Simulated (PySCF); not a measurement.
# CF3InO: NMR shieldings, spin-spin couplings, relativistic core levels

Wanted: NMR shieldings, spin-spin couplings, relativistic core levels for CF3InO (`[O+]#[C-]->[In]([F])([F])[F]`).

Programs: PySCF 2.14.0, with routines of our own; each step states its level. All values are computed. Atoms count from 0.

### Step 1. The starting structure

6 atoms, charge 0, multiplicity 1; geometry from: GFN2-xTB.

### Step 2. NMR shieldings: PBE/pcJ-1 In:dyall-v2z, spin–orbit

Job settings and geometry (Å):

```
{"job": {"kind": "hnmr", "xc": "PBE", "basis": {"default": "pcJ-1", "In": "dyall-v2z"}, "rel": "so"}, "charge": 0, "multiplicity": 1}
In    -0.107850     0.276130    -0.820490
C     -0.108400    -0.016390     1.577790
O      0.343190    -0.830460     2.181580
F      1.805780     0.281120    -0.409220
F     -0.874360     1.714470    -1.899120
F     -1.058360    -1.424880    -0.630530
```

Level: PBE/pcJ-1 In:dyall-v2z GIAO NMR shielding, X2C with spin-orbit coupling, screened-nuclear two-electron part, Gaussian nuclei, gas phase.

Command:

```console
$ OMP_NUM_THREADS=1 python heavy_run.py task.json out
```

The driver reads the jobs from task.json and runs them one after another.

The log of the run:

```text
spin-free SCF
coarse grid: 34352 points
cycle   1  E = -6293.1214904622  dE =  3.857e-01  |g| = 1.405e+00  |ddm| = 2.651e+00
cycle   2  E = -6289.3803608572  dE =  3.741e+00  |g| = 4.660e+00  |ddm| = 3.988e+00
cycle   3  E = -6293.4126429527  dE = -4.032e+00  |g| = 5.085e-01  |ddm| = 3.220e+00
cycle   4  E = -6293.4080939299  dE =  4.549e-03  |g| = 5.745e-01  |ddm| = 6.139e-01
cycle   5  E = -6293.4601358690  dE = -5.204e-02  |g| = 1.140e-01  |ddm| = 3.139e-01
cycle   6  E = -6293.4631580548  dE = -3.022e-03  |g| = 3.257e-02  |ddm| = 9.596e-02
cycle   7  E = -6293.4632390785  dE = -8.102e-05  |g| = 2.206e-02  |ddm| = 2.396e-02
cycle   8  E = -6293.4633085579  dE = -6.948e-05  |g| = 8.265e-03  |ddm| = 1.543e-02
cycle   9  E = -6293.4633188134  dE = -1.026e-05  |g| = 1.250e-03  |ddm| = 4.796e-03
cycle  10  E = -6293.4633190659  dE = -2.525e-07  |g| = 2.409e-04  |ddm| = 7.459e-04
final grid: 71272 points
cycle  11  E = -6293.4640534180  dE = -5.721e-06  |g| = 7.776e-03  |ddm| = 1.610e-03
cycle  12  E = -6293.4640532846  dE =  1.335e-07  |g| = 9.832e-04  |ddm| = 9.848e-04
cycle  13  E = -6293.4640523105  dE =  9.740e-07  |g| = 2.620e-03  |ddm| = 2.375e-03
cycle  14  E = -6293.4640534464  dE = -1.136e-06  |g| = 1.906e-04  |ddm| = 1.708e-03
cycle  15  E = -6293.4640534527  dE = -6.269e-09  |g| = 6.839e-05  |ddm| = 1.606e-04
converged SCF energy = -6293.4640534527
two-component SCF
cycle   1  E = -6292.8925553657  dE = -6.293e+03  |FDS-SDF| = 9.052e+01
cycle   2  E = -6294.1963604710  dE = -1.304e+00  |FDS-SDF| = 5.211e-02
cycle   3  E = -6294.1963616289  dE = -1.158e-06  |FDS-SDF| = 1.214e-02
cycle   4  E = -6294.1963552789  dE =  6.350e-06  |FDS-SDF| = 1.031e-02
cycle   5  E = -6294.1963630206  dE = -7.742e-06  |FDS-SDF| = 4.266e-03
cycle   6  E = -6294.1963658327  dE = -2.812e-06  |FDS-SDF| = 8.382e-04
cycle   7  E = -6294.1963658860  dE = -5.328e-08  |FDS-SDF| = 4.664e-04
cycle   8  E = -6294.1963659236  dE = -3.760e-08  |FDS-SDF| = 3.099e-05
cycle   9  E = -6294.1963659237  dE = -7.458e-11  |FDS-SDF| = 1.431e-05
converged, E = -6294.1963659237

Field gradients (au) and densities at the nuclei (bohr^-3)
atom        Vxx        Vyy        Vzz        centre      nuclear mean
  0 In    -1.4904    -1.6820     3.1724     172493.786     168126.685
  1 C      0.4075     0.4217    -0.8292        127.168        127.165
  2 O      0.3363     0.3994    -0.7356        312.299        312.288
  3 F     -0.7005    -0.8854     1.5858        450.322        450.303
  4 F     -0.7728    -0.9724     1.7452        450.344        450.325
  5 F     -0.7037    -0.8867     1.5905        450.323        450.303
without picture change
  0 In                           3.4934                    362472.161

Core orbital energies (eV)
atom   shell        mean    spread
  0 In 1s       -27703.687   0.000
  0 In 2s        -4149.489   0.000
  0 In 3s         -788.701   0.000
  0 In 4s         -121.089   0.000
  0 In 2p1/2     -3868.979   0.000
  0 In 2p3/2     -3659.444   0.047
  0 In 3p1/2      -675.743   0.000
  0 In 3p3/2      -637.756   0.137
  0 In 4p1/2       -84.252   0.000
  0 In 4p3/2       -77.621   0.170
  0 In 3d3/2      -438.149   0.128
  0 In 3d5/2      -430.494   0.166
  0 In 4d3/2       -21.074   0.050
  0 In 4d5/2       -20.225   0.206

Shielding tensors (ppm)
atom      isotropic    diamagn.    paramagn.     s11        s22        s33       span
  0 In     4252.27     4611.67     -359.40    3804.09    4419.73    4532.98     728.89
  1 C         4.21      258.67     -254.46    -130.88    -121.21     264.73     395.61
  2 O       -93.68      399.97     -493.65    -308.89    -285.23     313.08     621.97
  3 F       253.34      470.67     -217.33     125.89     223.18     410.96     285.07
  4 F       323.48      468.99     -145.51     224.34     292.95     453.15     228.81
  5 F       255.07      470.62     -215.55     128.07     225.43     411.72     283.65
```

Wall time 89 s (1 thread of Arm Neoverse V2, shared host); peak memory 0.97 GiB.

Key values:

| quantity | value |
| --- | --- |
| energy from spin-orbit coupling | -0.7323 Eh |

The fields below are evaluated on a grid from the run's orbitals.

Frontier orbitals at PBE/dyall-v2z+pcJ-1, with the share of their density that lies nearest to each atom:

| orbital | energy (eV) | lies on |
| --- | --- | --- |
| HOMO | -8.70 | F4 67 %; F3, F5 about 15 % each |
| LUMO | -4.32 | C1 33 %; In0 22 %; O2 16 % |

ELF in a plane through or near 2 of the atoms.

Values, 10 rows by 14 columns:
```
0.00 0.00 0.00 0.00 0.00 0.00 0.00 0.00 0.00 0.00 0.00 0.00 0.00 0.00
0.00 0.00 0.00 0.00 0.00 0.00 0.00 0.00 0.00 0.00 0.00 0.00 0.00 0.00
0.00 0.00 0.00 0.00 0.00 0.00 0.01 0.00 0.00 0.00 0.00 0.00 0.00 0.00
0.00 0.00 0.01 0.08 0.05 0.02 0.05 0.02 0.04 0.09 0.08 0.02 0.00 0.00
0.00 0.00 0.32 0.79 0.64 0.13 0.14 0.24 0.85 0.59 0.62 0.41 0.02 0.00
0.00 0.00 0.48 0.80 0.80 0.14 0.21 0.39 0.75 0.40 0.77 0.62 0.04 0.00
0.00 0.00 0.11 0.38 0.26 0.08 0.09 0.05 0.46 0.36 0.30 0.14 0.00 0.00
0.00 0.00 0.00 0.00 0.00 0.01 0.03 0.02 0.00 0.01 0.00 0.00 0.00 0.00
0.00 0.00 0.00 0.00 0.00 0.00 0.00 0.00 0.00 0.00 0.00 0.00 0.00 0.00
0.00 0.00 0.00 0.00 0.00 0.00 0.00 0.00 0.00 0.00 0.00 0.00 0.00 0.00
```
The map spans 10.4 Å across and 8.6 Å up, centred on the molecule. Atoms in the plane (x, y in Å): C1 (1.4, 0.0), F4 (-2.6, 0.0).

log10 of the density (e/Å³) in the same plane.

Ten even steps from ' ' (-4.0) to '@' (1.0):
```
                                                        
                                                        
                                                        
                      ..........                        
                  ....::----::::......                  
          ....::::::------==------::::::::..            
        ::--============================----::..        
      ::==++++**++++++++++++++++++++++++++++==--..      
    ..--++**######**************##########**++==::      
    ::==**##@@@@%%########****##%%%%%%%%%%##**++--..    
    ::==**##@@@@%%########****##%%@@%%%%%%##**++--..    
    ..--++**######**************########****++==::      
      ::==++++++++++++++++++++++++++++++++++==--..      
        ::----==========================----::..        
          ....::::::----====------::::::::..            
                  ....::----::::......                  
                      ..........                        
                                                        
                                                        
                                                        
```
The map spans 10.4 Å across and 8.6 Å up, centred on the molecule. Atoms in the plane (x, y in Å): C1 (1.4, 0.0), F4 (-2.6, 0.0).

On the surface of density 0.002 e/bohr³ the electrostatic potential runs from -1.15 V near F4 to 3.07 V near In0.

### Step 3. Spin-spin couplings: PBE/pcJ-1 In:dyall-v2z, spin–orbit

Job settings and geometry (Å):

```
{"job": {"kind": "hj", "xc": "PBE", "basis": {"default": "pcJ-1", "In": "dyall-v2z"}, "rel": "so", "atoms": [0]}, "charge": 0, "multiplicity": 1}
In    -0.107850     0.276130    -0.820490
C     -0.108400    -0.016390     1.577790
O      0.343190    -0.830460     2.181580
F      1.805780     0.281120    -0.409220
F     -0.874360     1.714470    -1.899120
F     -1.058360    -1.424880    -0.630530
```

Method: PBE/pcJ-1 In:dyall-v2z indirect spin-spin coupling, X2C with spin-orbit coupling, screened-nuclear two-electron part, Gaussian nuclei, gas phase.

The log of the run:

```text
spin-free SCF
coarse grid: 34352 points
cycle   1  E = -6293.1214904622  dE =  3.857e-01  |g| = 1.405e+00  |ddm| = 2.651e+00
cycle   2  E = -6289.3803608572  dE =  3.741e+00  |g| = 4.660e+00  |ddm| = 3.988e+00
cycle   3  E = -6293.4126429527  dE = -4.032e+00  |g| = 5.085e-01  |ddm| = 3.220e+00
cycle   4  E = -6293.4080939299  dE =  4.549e-03  |g| = 5.745e-01  |ddm| = 6.139e-01
cycle   5  E = -6293.4601358690  dE = -5.204e-02  |g| = 1.140e-01  |ddm| = 3.139e-01
cycle   6  E = -6293.4631580548  dE = -3.022e-03  |g| = 3.257e-02  |ddm| = 9.596e-02
cycle   7  E = -6293.4632390785  dE = -8.102e-05  |g| = 2.206e-02  |ddm| = 2.396e-02
cycle   8  E = -6293.4633085579  dE = -6.948e-05  |g| = 8.265e-03  |ddm| = 1.543e-02
cycle   9  E = -6293.4633188134  dE = -1.026e-05  |g| = 1.250e-03  |ddm| = 4.796e-03
cycle  10  E = -6293.4633190659  dE = -2.525e-07  |g| = 2.409e-04  |ddm| = 7.459e-04
final grid: 71272 points
cycle  11  E = -6293.4640534180  dE = -5.721e-06  |g| = 7.776e-03  |ddm| = 1.610e-03
cycle  12  E = -6293.4640532846  dE =  1.335e-07  |g| = 9.832e-04  |ddm| = 9.848e-04
cycle  13  E = -6293.4640523105  dE =  9.740e-07  |g| = 2.620e-03  |ddm| = 2.375e-03
cycle  14  E = -6293.4640534464  dE = -1.136e-06  |g| = 1.906e-04  |ddm| = 1.708e-03
cycle  15  E = -6293.4640534527  dE = -6.269e-09  |g| = 6.839e-05  |ddm| = 1.606e-04
converged SCF energy = -6293.4640534527
two-component SCF
cycle   1  E = -6292.8925553657  dE = -6.293e+03  |FDS-SDF| = 9.052e+01
cycle   2  E = -6294.1963604710  dE = -1.304e+00  |FDS-SDF| = 5.211e-02
cycle   3  E = -6294.1963616289  dE = -1.158e-06  |FDS-SDF| = 1.214e-02
cycle   4  E = -6294.1963552789  dE =  6.350e-06  |FDS-SDF| = 1.031e-02
cycle   5  E = -6294.1963630206  dE = -7.742e-06  |FDS-SDF| = 4.266e-03
cycle   6  E = -6294.1963658327  dE = -2.812e-06  |FDS-SDF| = 8.382e-04
cycle   7  E = -6294.1963658860  dE = -5.328e-08  |FDS-SDF| = 4.664e-04
cycle   8  E = -6294.1963659236  dE = -3.760e-08  |FDS-SDF| = 3.099e-05
cycle   9  E = -6294.1963659237  dE = -7.458e-11  |FDS-SDF| = 1.431e-05
converged, E = -6294.1963659237

Indirect spin-spin couplings
  i        j     bonds      J/Hz   K/1e19 T2/J   anisotropy/Hz
  0 115In   1  13C    1      -30.08      -45.17       101.8
  0 115In   2  17O    2        7.19      -20.02        23.0
  0 115In   3  19F    1    -2275.33     -912.89      5684.9
  0 115In   4  19F    1    -2652.04    -1064.04      6414.6
  0 115In   5  19F    1    -2281.17     -915.24      5705.8
```

Wall time 42 s (1 thread of Arm Neoverse V2, shared host); peak memory 0.85 GiB.

From this job:

| quantity | value |
| --- | --- |
| energy from spin-orbit coupling | -0.7323 Eh |

### Step 4. Relativistic core levels: PBE/pcJ-1 In:dyall-v2z, spin–orbit

Job settings and geometry (Å):

```
{"job": {"kind": "hxps", "xc": "PBE", "basis": {"default": "pcJ-1", "In": "dyall-v2z"}, "rel": "so", "holes": [[0, "3d"], [0, "4d"]]}, "charge": 0, "multiplicity": 1}
In    -0.107850     0.276130    -0.820490
C     -0.108400    -0.016390     1.577790
O      0.343190    -0.830460     2.181580
F      1.805780     0.281120    -0.409220
F     -0.874360     1.714470    -1.899120
F     -1.058360    -1.424880    -0.630530
```

Method: PBE/pcJ-1 In:dyall-v2z core ionisation, delta-SCF with one localised hole, X2C with spin-orbit coupling, screened-nuclear two-electron part, Gaussian nuclei, gas phase.

The log of the run:

```text
spin-free SCF
coarse grid: 34352 points
cycle   1  E = -6293.1214904622  dE =  3.857e-01  |g| = 1.405e+00  |ddm| = 2.651e+00
cycle   2  E = -6289.3803608572  dE =  3.741e+00  |g| = 4.660e+00  |ddm| = 3.988e+00
cycle   3  E = -6293.4126429527  dE = -4.032e+00  |g| = 5.085e-01  |ddm| = 3.220e+00
cycle   4  E = -6293.4080939299  dE =  4.549e-03  |g| = 5.745e-01  |ddm| = 6.139e-01
cycle   5  E = -6293.4601358690  dE = -5.204e-02  |g| = 1.140e-01  |ddm| = 3.139e-01
cycle   6  E = -6293.4631580548  dE = -3.022e-03  |g| = 3.257e-02  |ddm| = 9.596e-02
cycle   7  E = -6293.4632390785  dE = -8.102e-05  |g| = 2.206e-02  |ddm| = 2.396e-02
cycle   8  E = -6293.4633085579  dE = -6.948e-05  |g| = 8.265e-03  |ddm| = 1.543e-02
cycle   9  E = -6293.4633188134  dE = -1.026e-05  |g| = 1.250e-03  |ddm| = 4.796e-03
cycle  10  E = -6293.4633190659  dE = -2.525e-07  |g| = 2.409e-04  |ddm| = 7.459e-04
final grid: 71272 points
cycle  11  E = -6293.4640534180  dE = -5.721e-06  |g| = 7.776e-03  |ddm| = 1.610e-03
cycle  12  E = -6293.4640532846  dE =  1.335e-07  |g| = 9.832e-04  |ddm| = 9.848e-04
cycle  13  E = -6293.4640523105  dE =  9.740e-07  |g| = 2.620e-03  |ddm| = 2.375e-03
cycle  14  E = -6293.4640534464  dE = -1.136e-06  |g| = 1.906e-04  |ddm| = 1.708e-03
cycle  15  E = -6293.4640534527  dE = -6.269e-09  |g| = 6.839e-05  |ddm| = 1.606e-04
converged SCF energy = -6293.4640534527
two-component SCF
cycle   1  E = -6292.8925553657  dE = -6.293e+03  |FDS-SDF| = 9.052e+01
cycle   2  E = -6294.1963604710  dE = -1.304e+00  |FDS-SDF| = 5.211e-02
cycle   3  E = -6294.1963616289  dE = -1.158e-06  |FDS-SDF| = 1.214e-02
cycle   4  E = -6294.1963552789  dE =  6.350e-06  |FDS-SDF| = 1.031e-02
cycle   5  E = -6294.1963630206  dE = -7.742e-06  |FDS-SDF| = 4.266e-03
cycle   6  E = -6294.1963658327  dE = -2.812e-06  |FDS-SDF| = 8.382e-04
cycle   7  E = -6294.1963658860  dE = -5.328e-08  |FDS-SDF| = 4.664e-04
cycle   8  E = -6294.1963659236  dE = -3.760e-08  |FDS-SDF| = 3.099e-05
cycle   9  E = -6294.1963659237  dE = -7.458e-11  |FDS-SDF| = 1.431e-05
converged, E = -6294.1963659237

Field gradients (au) and densities at the nuclei (bohr^-3)
atom        Vxx        Vyy        Vzz        centre      nuclear mean
  0 In    -1.4904    -1.6820     3.1724     172493.786     168126.685
  1 C      0.4075     0.4217    -0.8292        127.168        127.165
  2 O      0.3363     0.3994    -0.7356        312.299        312.288
  3 F     -0.7005    -0.8854     1.5858        450.322        450.303
  4 F     -0.7728    -0.9724     1.7452        450.344        450.325
  5 F     -0.7037    -0.8867     1.5905        450.323        450.303
without picture change
  0 In                           3.4934                    362472.161

Core orbital energies (eV)
atom   shell        mean    spread
  0 In 1s       -27703.687   0.000
  0 In 2s        -4149.489   0.000
  0 In 3s         -788.701   0.000
  0 In 4s         -121.089   0.000
  0 In 2p1/2     -3868.979   0.000
  0 In 2p3/2     -3659.444   0.047
  0 In 3p1/2      -675.743   0.000
  0 In 3p3/2      -637.756   0.137
  0 In 4p1/2       -84.252   0.000
  0 In 4p3/2       -77.621   0.170
  0 In 3d3/2      -438.149   0.128
  0 In 3d5/2      -430.494   0.166
  0 In 4d3/2       -21.074   0.050
  0 In 4d5/2       -20.225   0.206

hole in 3d5/2 of atom 0
cycle   1  E = -6277.0066635958  dE = -6.277e+03  |FDS-SDF| = 4.277e+00
cycle   2  E = -6276.4387731793  dE =  5.679e-01  |FDS-SDF| = 4.560e+00
cycle   3  E = -6277.3249766270  dE = -8.862e-01  |FDS-SDF| = 1.401e+00
cycle   4  E = -6277.6150297289  dE = -2.901e-01  |FDS-SDF| = 4.243e-01
cycle   5  E = -6277.6220202002  dE = -6.990e-03  |FDS-SDF| = 3.458e-01
cycle   6  E = -6277.6440873587  dE = -2.207e-02  |FDS-SDF| = 7.293e-02
cycle   7  E = -6277.6448973489  dE = -8.100e-04  |FDS-SDF| = 1.882e-02
cycle   8  E = -6277.6449709765  dE = -7.363e-05  |FDS-SDF| = 1.011e-02
cycle   9  E = -6277.6449858087  dE = -1.483e-05  |FDS-SDF| = 4.106e-03
cycle  10  E = -6277.6449887848  dE = -2.976e-06  |FDS-SDF| = 1.631e-04
cycle  11  E = -6277.6449887899  dE = -5.091e-09  |FDS-SDF| = 3.739e-05
converged, E = -6277.6449887899
hole in 4d5/2 of atom 0
cycle   1  E = -6293.0896466945  dE = -6.293e+03  |FDS-SDF| = 9.743e-01
cycle   2  E = -6292.8914255949  dE =  1.982e-01  |FDS-SDF| = 1.656e+00
cycle   3  E = -6293.1930726195  dE = -3.016e-01  |FDS-SDF| = 4.990e-01
cycle   4  E = -6293.2164249560  dE = -2.335e-02  |FDS-SDF| = 2.729e-01
cycle   5  E = -6293.2293674147  dE = -1.294e-02  |FDS-SDF| = 1.081e-01
cycle   6  E = -6293.2306119274  dE = -1.245e-03  |FDS-SDF| = 6.669e-02
cycle   7  E = -6293.2314361326  dE = -8.242e-04  |FDS-SDF| = 1.123e-02
cycle   8  E = -6293.2315710768  dE = -1.349e-04  |FDS-SDF| = 1.568e-02
cycle   9  E = -6293.2308905067  dE =  6.806e-04  |FDS-SDF| = 3.616e-02
cycle  10  E = -6293.2310959565  dE = -2.054e-04  |FDS-SDF| = 2.709e-02
cycle  11  E = -6293.2315140844  dE = -4.181e-04  |FDS-SDF| = 8.750e-03
...
cycle  51  E = -6293.2647405963  dE = -2.543e-03  |FDS-SDF| = 1.622e-01
cycle  52  E = -6293.2637219185  dE =  1.019e-03  |FDS-SDF| = 1.697e-01
cycle  53  E = -6293.2654726246  dE = -1.751e-03  |FDS-SDF| = 1.634e-01
cycle  54  E = -6293.2640903227  dE =  1.382e-03  |FDS-SDF| = 1.701e-01
cycle  55  E = -6293.2666476011  dE = -2.557e-03  |FDS-SDF| = 1.632e-01
cycle  56  E = -6293.2649733401  dE =  1.674e-03  |FDS-SDF| = 1.685e-01
cycle  57  E = -6293.2623193158  dE =  2.654e-03  |FDS-SDF| = 1.695e-01
cycle  58  E = -6293.2668801349  dE = -4.561e-03  |FDS-SDF| = 1.676e-01
cycle  59  E = -6293.2740246437  dE = -7.145e-03  |FDS-SDF| = 1.696e-01
cycle  60  E = -6293.2801909619  dE = -6.166e-03  |FDS-SDF| = 1.704e-01
not converged, last E = -6293.2801909619

Core binding energies (eV)
atom   line    delta-SCF   -orbital   splitting
  0 In 3d5/2     450.441     430.49     7.655
  0 In 4d5/2        None      20.23      0.85
```

It took 2.5 min on 1 thread of Arm Neoverse V2, shared host; peak memory 0.85 GiB.

**What went wrong.** The run did not converge. Numbers from the part that failed are no properties of the molecule.

### Step 5. NMR shieldings: PBE/pcJ-1 In:dyall-v2z, non-relativistic

Job settings and geometry (Å):

```
{"job": {"kind": "hnmr", "xc": "PBE", "basis": {"default": "pcJ-1", "In": "dyall-v2z"}, "rel": "nr"}, "charge": 0, "multiplicity": 1}
In    -0.107850     0.276130    -0.820490
C     -0.108400    -0.016390     1.577790
O      0.343190    -0.830460     2.181580
F      1.805780     0.281120    -0.409220
F     -0.874360     1.714470    -1.899120
F     -1.058360    -1.424880    -0.630530
```

Method: PBE/pcJ-1 In:dyall-v2z GIAO NMR shielding, non-relativistic, Gaussian nuclei, gas phase.

The log of the run:

```text
non-relativistic SCF
coarse grid: 34352 points
cycle   1  E = -6154.0139227700  dE = -1.520e+02  |g| = 7.777e+00  |ddm| = 3.070e+00
cycle   2  E = -6149.6408110890  dE =  4.373e+00  |g| = 5.844e+00  |ddm| = 4.411e+00
cycle   3  E = -6150.5418948812  dE = -9.011e-01  |g| = 4.832e+00  |ddm| = 5.463e+00
cycle   4  E = -6154.3510218404  dE = -3.809e+00  |g| = 1.176e+00  |ddm| = 3.199e+00
cycle   5  E = -6154.1668317463  dE =  1.842e-01  |g| = 1.557e+00  |ddm| = 1.330e+00
cycle   6  E = -6154.5928755174  dE = -4.260e-01  |g| = 2.150e-01  |ddm| = 6.653e-01
cycle   7  E = -6154.5971617797  dE = -4.286e-03  |g| = 1.140e-01  |ddm| = 2.032e-01
cycle   8  E = -6154.5995456496  dE = -2.384e-03  |g| = 3.956e-02  |ddm| = 8.853e-02
cycle   9  E = -6154.5997075829  dE = -1.619e-04  |g| = 2.868e-02  |ddm| = 3.755e-02
cycle  10  E = -6154.5998409426  dE = -1.334e-04  |g| = 5.230e-03  |ddm| = 1.851e-02
cycle  11  E = -6154.5998445262  dE = -3.584e-06  |g| = 1.165e-03  |ddm| = 2.997e-03
final grid: 71272 points
cycle  12  E = -6154.5999568755  dE = -4.982e-07  |g| = 2.182e-03  |ddm| = 2.059e-03
cycle  13  E = -6154.5999519869  dE =  4.889e-06  |g| = 5.651e-03  |ddm| = 3.187e-03
cycle  14  E = -6154.5999574538  dE = -5.467e-06  |g| = 9.301e-04  |ddm| = 2.502e-03
cycle  15  E = -6154.5999575599  dE = -1.061e-07  |g| = 2.549e-04  |ddm| = 4.279e-04
cycle  16  E = -6154.5999575641  dE = -4.207e-09  |g| = 2.028e-04  |ddm| = 2.815e-04
cycle  17  E = -6154.5999575701  dE = -6.017e-09  |g| = 1.258e-05  |ddm| = 1.232e-04
converged SCF energy = -6154.5999575701
check of the scalar solution
cycle   1  E = -6154.5999575702  dE = -6.155e+03  |FDS-SDF| = 1.258e-05
cycle   2  E = -6154.5999575701  dE =  4.184e-11  |FDS-SDF| = 1.822e-05
converged, E = -6154.5999575701

Field gradients (au) and densities at the nuclei (bohr^-3)
atom        Vxx        Vyy        Vzz        centre      nuclear mean
  0 In    -1.3911    -1.5965     2.9876      82042.469      81779.561
  1 C      0.4067     0.4223    -0.8290        126.580        126.577
  2 O      0.3333     0.4064    -0.7397        309.691        309.678
  3 F     -0.5839    -0.7725     1.3564        445.481        445.454
  4 F     -0.6477    -0.8495     1.4971        445.498        445.471
  5 F     -0.5869    -0.7735     1.3604        445.481        445.455

Core orbital energies (eV)
atom   shell        mean    spread
  0 In 1s       -26797.583   0.000
  0 In 2s        -3925.111   0.000
  0 In 3s         -742.991   0.000
  0 In 4s         -112.235   0.000
  0 In 2p        -3665.744   0.067
  0 In 3p         -636.815   0.209
  0 In 4p          -77.627   0.291
  0 In 3d         -440.104   0.183
  0 In 4d          -21.508   0.291

Shielding tensors (ppm)
atom      isotropic    diamagn.    paramagn.     s11        s22        s33       span
  0 In     3394.42     4950.99    -1556.57    2973.58    3548.98    3660.71     687.13
  1 C         5.07      259.79     -254.73    -127.54    -121.76     264.51     392.04
  2 O       -98.10      402.06     -500.15    -313.38    -289.34     308.43     621.81
  3 F       280.65      473.91     -193.26     176.11     254.84     411.00     234.89
  4 F       351.69      472.45     -120.76     269.01     338.61     447.43     178.42
  5 F       282.48      473.86     -191.38     178.25     257.75     411.44     233.18
```

It took 16 s on 1 thread of Arm Neoverse V2, shared host; peak memory 0.85 GiB.

(Continued in part 2 of 2.)
